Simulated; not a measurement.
# C4N: from a guess to a relaxed structure

Aim: relax a trial structure of C4N and see where it ends.

Program: an electronic-structure code. Level of theory: DFT PBE, scalar-relativistic, plane waves, PAW. These are calculated values, not measurements.

### Step 1. The structure to begin with

Symmetry: Cmmm, No. 65, orthorhombic system. Conventional cell: a = 6.039 Å, b = 7.243 Å, c = 2.752 Å, α = 90.00°, β = 90.00°, γ = 90.00°. C (site symmetry m2m) has 1 N at 1.69 Å as nearest neighbours. C (site symmetry 2mm) is surrounded by 2 N at 1.90 Å. N (site symmetry mmm) has 6 C at 1.69 to 1.90 Å as nearest neighbours.

As a file:

```
C N
1.0
     3.01971   -3.62137    0.00000
     3.01971    3.62137    0.00000
     0.00000    0.00000    2.75166
C N
4 1
Cartesian
  3.0197 -1.6857 1.3758
  1.7125 0.0000 0.0000
  4.3269 0.0000 0.0000
  3.0197 1.6857 1.3758
  3.0197 0.0000 1.3758
```

The cell is invented: species swapped into a database cell of FeCl4 (Cmmm, No. 65), with N on the Fe sites and C on the Cl sites. Lengths come from tabulated atomic sizes and are only a guess.

### Step 2. A first look at the guess

The input, input.yaml:

```yaml
crystal:
  lattice:
    - [3.01971371, -3.6213735, 0.0]
    - [3.01971371, 3.6213735, 0.0]
    - [0.0, 0.0, 2.75165993]
  atoms:
    - { symbol: C, position: [0.73274408, 0.26725592, 0.5] }
    - { symbol: C, position: [0.28355747, 0.28355747, 0.0] }
    - { symbol: C, position: [0.71644253, 0.71644253, 0.0] }
    - { symbol: C, position: [0.26725592, 0.73274408, 0.5] }
    - { symbol: "N", position: [0.5, 0.5, 0.5] }
basis:
  ecutwfc: 420
kpoints:
  mp_grid: { grid: [4, 4, 6] }
hamiltonian:
  xc: pbe
scf:
  occupations: { method: gaussian, width: 0.1 }
  lower_state_search: "off"
output:
  forces: true
  stress: true
  eigenvalues: true
```

On the command line:

```bash
$ dft run input.yaml --threads 1 --pin off --max-ram 2560MiB --backend cpu --events-out ev --progress --plain --runs-dir out
```

The log of the run, cut to the lines that bear on the results:

```text
Warning: RAYON_NUM_THREADS=1 ignored (pool sized by the plan → 1); use --threads N
[...]
Pseudopotentials: kind: paw
Pseudopotential: C, paw, valence charge 4, recommended cutoff 420 eV (normal), C.paw
Pseudopotential: N, paw, valence charge 5, recommended cutoff 420 eV (normal), N.paw
Functional definition: PBE
[...]
Crystal: 5 atoms, lattice volume = 60.182 Å³
Basis set: ecut = 420 eV, 1151 PW (Γ), exchange–correlation on 64×64×40 points (8 copies of the dense FFT grid, shifted against one another)
Bands: 16, of which v1, the nominal top of the filled ones, is band 11 counted from 1 (10 counted from 0)
Symmetry: 8 space group operations
Space group: Cmmm (ITA 65), of the structure as read, at distance tolerance 3.9e-5 Å
[...]
Entropy (-TS):   -0.017450 eV (-3.490 meV/atom)
Fermi energy:    4.059919 eV
[...]
--- Forces (eV/Å), atoms counted from 1 ---
  atom   1  C      0.00000000     2.25435902     0.00000000
  atom   2  C      1.17710572    -0.00000000     0.00000000
  atom   3  C     -1.17710572     0.00000000    -0.00000000
  atom   4  C      0.00000000    -2.25435902    -0.00000000
  atom   5  N      0.00000000     0.00000000     0.00000000
[...]
--- Stress (GPa, compression-positive) ---
      -13.701816      -0.000000      -0.000000
       -0.000000     -27.202410      -0.000000
       -0.000000      -0.000000     -19.893916
  P = ⅓ Tr σ = -20.2660 GPa (-202.660 kbar)
--- Band table (eV; the first three rows and the last of 28) ---
  k-point 0: bands = ["-15.2981", "-7.8481", "-7.1897", "-4.7982", "-2.8712", "-0.8060", "-0.5257", "-0.2943", "1.4544", "4.2347", "5.0873", "5.5641", "6.2751", "6.3461", "6.5501", "7.0378"]
[...]
```

It took 0.99 s on 1 thread of Intel Xeon Platinum 8488C (Sapphire Rapids), shared host; peak memory 0.37 GiB.

Read-out: pressure -20.3 GPa, largest force 2.25 eV/Å, gap on this mesh none (metal). A guess like this is first relaxed loosely on the coarse mesh.

### Step 3. Spin check on a coarse mesh

The input, input.yaml:

```yaml
crystal:
  lattice:
    - [3.01971371, -3.6213735, 0.0]
    - [3.01971371, 3.6213735, 0.0]
    - [0.0, 0.0, 2.75165993]
  atoms:
    - { symbol: C, position: [0.73274408, 0.26725592, 0.5], spin: 1.0 }
    - { symbol: C, position: [0.28355747, 0.28355747, 0.0], spin: 1.0 }
    - { symbol: C, position: [0.71644253, 0.71644253, 0.0], spin: 1.0 }
    - { symbol: C, position: [0.26725592, 0.73274408, 0.5], spin: 1.0 }
    - { symbol: "N", position: [0.5, 0.5, 0.5], spin: 1.0 }
basis:
  ecutwfc: 420
kpoints:
  mp_grid: { grid: [4, 4, 6] }
hamiltonian:
  xc: pbe
scf:
  occupations: { method: gaussian, width: 0.1 }
  lower_state_search: "off"
output:
  forces: true
  stress: true
  eigenvalues: true
  populations: true
magnetization:
  spin_polarized: true
```

On the command line:

```bash
$ dft run input.yaml --threads 1 --pin off --max-ram 2560MiB --backend cpu --events-out ev --progress --plain --runs-dir out
```

The log of the run, cut to the lines that bear on the results:

```text
[...]
SCF converged after 22 iterations
Magnetization: 0.0000 μB (10.5000 up, 10.5000 down)
Absolute magnetization: 0.0000 μB (∫|ρ↑−ρ↓|, with the PAW one-centre terms)
Spin contamination: 0.0000 ħ² per cell (⟨S²⟩ above its minimum at these occupations)
[...]
  k-point 0 ↑: bands = ["-15.2982", "-7.8481", "-7.1897", "-4.7982", "-2.8712", "-0.8061", "-0.5257", "-0.2943", "1.4544", "4.2346", "5.0873", "5.5641", "6.2751", "6.3460", "6.5501", "7.0378", "7.1892", "8.1786"]
[...]
--- Löwdin populations: 5 sites ---
  site symbol       q [e]    m [muB]
     0      C      4.0114     0.0000
     1      C      3.9563    -0.0000
     2      C      3.9563    -0.0000
     3      C      4.0114     0.0000
     4      N      4.9673     0.0000
  spilling = 0.004638 (of n_electrons = 21.000000)
```

It took 5.9 s on 1 thread of Intel Xeon Platinum 8488C (Sapphire Rapids), shared host; peak memory 0.38 GiB.

Per atom:

| atom | Löwdin electrons |
| --- | --- |
| C1 | 4.01 |
| C2 | 3.96 |
| C3 | 3.96 |
| C4 | 4.01 |
| N5 | 4.97 |

The same cell is solved with trial moments on C and N. The largest site moment that stays is 0.00 μB and the cell's total 0.00 μB. The workflow keeps spin only above 0.25 μB on a site, so the next run goes without spin.

(Part 1 of 3 ends here.)
